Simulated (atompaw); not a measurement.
**A PAW (atompaw) potential for copper, from input to tests**

Task: generate the file, and judge it by its logarithmic derivatives, its ghosts and its cutoff.

Method: atompaw 4.2.0.5, PBE, scalar-relativistic.

### Step 1. The design

The settings as typed:

- element: copper (Cu, Z = 29)
- type: PAW
- frozen core: [Ar]
- valence charge: 11
- reference configuration: 3d10 4s0.75 4p0.25
- partial waves: 4s (bound): rc 1.00 bohr; 4s channel at 1.15 Ry: rc 1.00 bohr; 4p (bound): rc 3.00 bohr; 4p channel at 0.7 Ry: rc 3.00 bohr; 3d (bound): rc 0.75 bohr; 3d channel at 2.1 Ry: rc 0.75 bohr; 4f channel at 0.25 Ry: rc 3.00 bohr
- local potential: bessel scheme, radius 2.40 bohr
- core correction: smooth core density matched at 2.90 bohr
- augmentation charge: besselshape compensation charge, radius 2.90 bohr; PAW radius 3.00 bohr; waves and projectors: custom rrkj gramschmidtortho

### Step 2. The generation run

Cu.input

```
Cu 29
GGA-PBE scalarrelativistic loggrid 1500 logderivrange -2 5 176
4 4 3 0 0 0
4 0 0.75
4 1 0.25
0 0 0
c
c
c
v
c
c
v
v
3
3.00 2.90 2.40 2.90
y
1.15
n
y
0.7
n
y
2.1
n
y
0.25
n
custom rrkj gramschmidtortho besselshape
bessel
1.00
1.00
3.00
3.00
0.75
0.75
3.00
PWSCFOUT
UPFDX 0.0125d0 UPFXMIN -7.d0 UPFZMESH 29.d0
END
```

The run is started by

```console
$ atompaw < Cu.input > Cu.log
```

What the program wrote to the file Cu (summary file):

```text
 Completed calculations for Cu (AE)

 Exchange-correlation type: GGA, Perdew-Burke-Ernzerhof

 Radial integration grid is logarithmic 
 r0 =   2.8831811E-04 h =   8.3612251E-03   n =      1500 rmax =   8.0000000E+01

 Scalar relativistic calculation

 AEatom converged in  38 iterations
   nz     =  29.00
   delta  =       3.433426549182E-16

 All Electron Orbital energies:         
  n  l      occupancy      energy
  1  0      2.0000000E+00 -6.5059312E+02
  2  0      2.0000000E+00 -7.8131649E+01
  3  0      2.0000000E+00 -8.4747140E+00
  4  0      7.5000000E-01 -3.7044557E-01
  2  1      6.0000000E+00 -6.7437988E+01
  3  1      6.0000000E+00 -5.3469560E+00
  4  1      2.5000000E-01 -7.5120973E-02
  3  2      1.0000000E+01 -4.1442292E-01

 Total energy
   Total                    :    -3309.62569630997086

 ---
 Completed calculations for Cu (SC)

 Exchange-correlation type: GGA, Perdew-Burke-Ernzerhof

 Radial integration grid is logarithmic 
 r0 =   2.8831811E-04 h =   8.3612251E-03   n =      1500 rmax =   8.0000000E+01

 Scalar relativistic calculation

 SCatom converged in   3 iterations
   nz     =  29.00
   delta  =       7.008045403133E-17

 Valence Electron Orbital energies:         
  n  l      occupancy      energy
   4  0      7.5000000E-01 -3.7044557E-01
   4  1      2.5000000E-01 -7.5120973E-02
   3  2      1.0000000E+01 -4.1442292E-01

 Total energy
   Total                    :    -3309.62569630998269
   Valence                  :     -212.87816419999780

 PAW parameters: 
       lmax =            3
         rc =    3.0172157082819684     
        irc =         1108
   rc_shape =    2.9179645606742843     
    rc_vloc =    2.4074237114650159     
    rc_core =    2.9179645606742843     
   Vloc: truncated form - Vps(r)=A.sin(qr)/r for r<rc
   Projector type: RRKJ pseudization + Gram-Schmidt ortho.
   Bessel compensation charge shape zeroed at   2.9180E+00

 Number of basis functions     7
 No.   n  nodes  l      Energy         Cp coeff         Occ
  1    4    3    0   -0.3704456E+00  0.1000000E+01  0.7500000E+00
  2  999    4    0    0.1150000E+01  0.9180656E-02  0.0000000E+00
  3    4    2    1   -0.7512097E-01  0.1000000E+01  0.2500000E+00
  4  999    3    1    0.7000000E+00  0.1261114E+00  0.0000000E+00
  5    3    0    2   -0.4144229E+00  0.1000000E+01  0.1000000E+02
  6  999    1    2    0.2100000E+01  0.1051071E+00  0.0000000E+00
  7  999    0    3    0.2500000E+00  0.1000000E+01  0.0000000E+00

 Eigenvalues of overlap operator (in the basis of projectors):
    1        1.90009918E-01
    2        5.17413589E-01
    3        5.72457284E-01
    4        3.66596855E+00
    5        4.79305214E+00
    6        7.05402133E+00
    7        4.71986173E+01

 Orbital leakage outside PAW augmentation regions
   orb  is_core?  %out_of_sphere
   1 0    T           0.00
   2 0    T          -0.00
   3 0    T           0.00
   4 0    F          38.99
   2 1    T          -0.00
   3 1    T           0.00
   4 1    F          79.79
   3 2    F           1.99

 Summary of PAW energies
   Total valence energy     :   -212.87816573249077
   Smooth energy            :    111.38713050067653
   One center               :   -324.26529623316731
   Smooth kinetic           :    134.85393469953416
   Vloc energy              :    -14.73017927145404
   Smooth exch-corr         :    -13.92110411047513
   One-center xc            :   -121.11475241298355
```

It took 4.7 s on 1 thread of AMD EPYC 9R45, shared host.

All-electron and pseudo partial waves u(r) = r·R(r), from the program's wave files:

```csv
r (bohr),4s AE,4s PS
0.115,0.1191,-0.1614
0.231,0.0873,-0.2872
0.346,-0.1135,-0.3508
0.462,-0.2380,-0.3476
0.577,-0.2497,-0.2887
0.692,-0.1845,-0.1939
0.808,-0.0799,-0.0807
0.923,0.0359,0.0359
1.038,0.1487,0.1487
1.154,0.2520,0.2520
1.269,0.3409,0.3409
1.385,0.4161,0.4161
1.500,0.4769,0.4769
1.615,0.5253,0.5253
1.731,0.5627,0.5627
1.846,0.5900,0.5900
1.962,0.6089,0.6089
2.077,0.6204,0.6204
2.192,0.6257,0.6257
2.308,0.6259,0.6259
2.423,0.6216,0.6216
2.538,0.6137,0.6137
2.654,0.6028,0.6028
2.769,0.5896,0.5896
2.885,0.5744,0.5744
3.000,0.5578,0.5578
```

### Step 3. Does it scatter like the atom?

Taken from the files of the generation run. The phase is arctan(r·u′/u) with u = r·R, unwrapped, with energies in Ry. A pole is an energy at which the radial function vanishes at the test radius. The pseudo phase is shifted by a multiple of π to meet the all-electron one at the reference energy. Levels narrower than the energy grid can be missing from the poles. The last column is the largest difference on the grid between −1 and +1 Ry.

| channel | radius (bohr) | reference (Ry) | poles AE | poles PS | window around the reference with phases within 0.05 rad (Ry) | largest difference near zero (rad) |
| --- | --- | --- | --- | --- | --- | --- |
| s | 3.02 | -0.37 | 0.47 | 0.47 | the whole range | 0.000 |
| p | 3.02 | -0.08 | 1.32 | 1.32 | below 3.0 | 0.000 |
| d | 3.02 | -0.41 | -0.36, 2.91 | -0.36, 2.91 | below 4.8 | 0.003 |
| f | 3.02 | 0.25 | 3.87 | 4.34 | below 1.8 | 0.001 |

Phases (rad) along the scan:

```csv
E (Ry),d AE,d PS,f AE,f PS
-2.00,1.349,1.349,1.382,1.382
-1.52,1.320,1.320,1.366,1.366
-1.04,1.271,1.271,1.346,1.346
-0.56,1.057,1.057,1.318,1.318
-0.08,-1.881,-1.881,1.279,1.279
0.40,-2.084,-2.083,1.218,1.218
0.88,-2.605,-2.602,1.107,1.108
1.36,-3.897,-3.896,0.849,0.857
1.84,-4.428,-4.428,0.029,0.091
2.32,-4.603,-4.603,-0.991,-0.925
2.80,-4.696,-4.696,-1.332,-1.286
3.28,-4.764,-4.763,-1.472,-1.430
3.76,-4.830,-4.827,-1.555,-1.509
4.24,-4.919,-4.911,-1.620,-1.561
4.72,-5.097,-5.066,-1.687,-1.603
```

### Step 4. Cutoff and ghost test in a Bessel basis

This step uses the generator's waves and projectors in a separate script. Basis: spherical Bessel functions vanishing at 20 bohr, q² up to the cutoff; potential fixed at the reference.

All-electron valence levels (Ry): 4s -0.3704, 4p -0.0751, 3d -0.4144. The lowest levels of each channel (Ry) by cutoff; the last column sums, over occupied levels, occupation times the distance from the level at 400 Ry. A positive value at high cutoff is not a bound level.

```csv
cutoff (Ry),s #1,s #2,p #1,d #1,f #1,Σ f·Δε (mRy)
8,-3.2652,-0.2227,-0.0750,0.0393,0.0900,4645.3
18,-3.9391,-0.3088,-0.0751,0.0391,0.0900,4579.3
35,-3.9983,-0.3569,-0.0751,0.0390,0.0900,4541.8
55,-4.0011,-0.3688,-0.0751,0.0386,0.0900,4529.2
90,-4.0029,-0.3704,-0.0751,-0.0382,0.0900,3760.2
140,-4.0037,-0.3704,-0.0751,-0.3815,0.0900,327.2
230,-4.0038,-0.3704,-0.0751,-0.4129,0.0900,12.3
260,-4.0038,-0.3704,-0.0751,-0.4134,0.0900,7.9
400,-4.0038,-0.3704,-0.0751,-0.4142,0.0900,0.0
```

The sum stays within 10 mRy from 260 Ry and within 1 mRy only somewhere over 300 Ry. The sum leaves out empty levels, which can need more. Ghost test: ghost state, bound below the all-electron valence or empty levels of the same l: s at -54.5 eV.

### Step 5. What came out

| quantity | value |
| --- | --- |
| cutoffs for 10 and 1 mRy, occupied levels | 260 Ry and over 300 Ry |
| bound ghosts | s at -54.47 eV |
| largest phase difference near zero energy, channels read | 0.003 rad |
| lowest eigenvalue of the overlap (Bessel basis) | 0.548 (s) |
| share of valence orbitals outside the PAW sphere | 4s 39 %, 4p 80 %, 3d 2 % |
| UPF file | written |

What this shows: It has a bound ghost (s), a state that the atom doesn't have, and that rules the file out. The potential is very hard: the looser tolerance needs 260 Ry. The tighter tolerance needs over 300 Ry, and converged work needs a cutoff nearer that. The slowest occupied level is 3d: taken alone it needs 260 Ry to come within 1 mRy, against 70 Ry for 4s. Near zero energy the phases of the channels with partial waves agree within 0.003 rad.
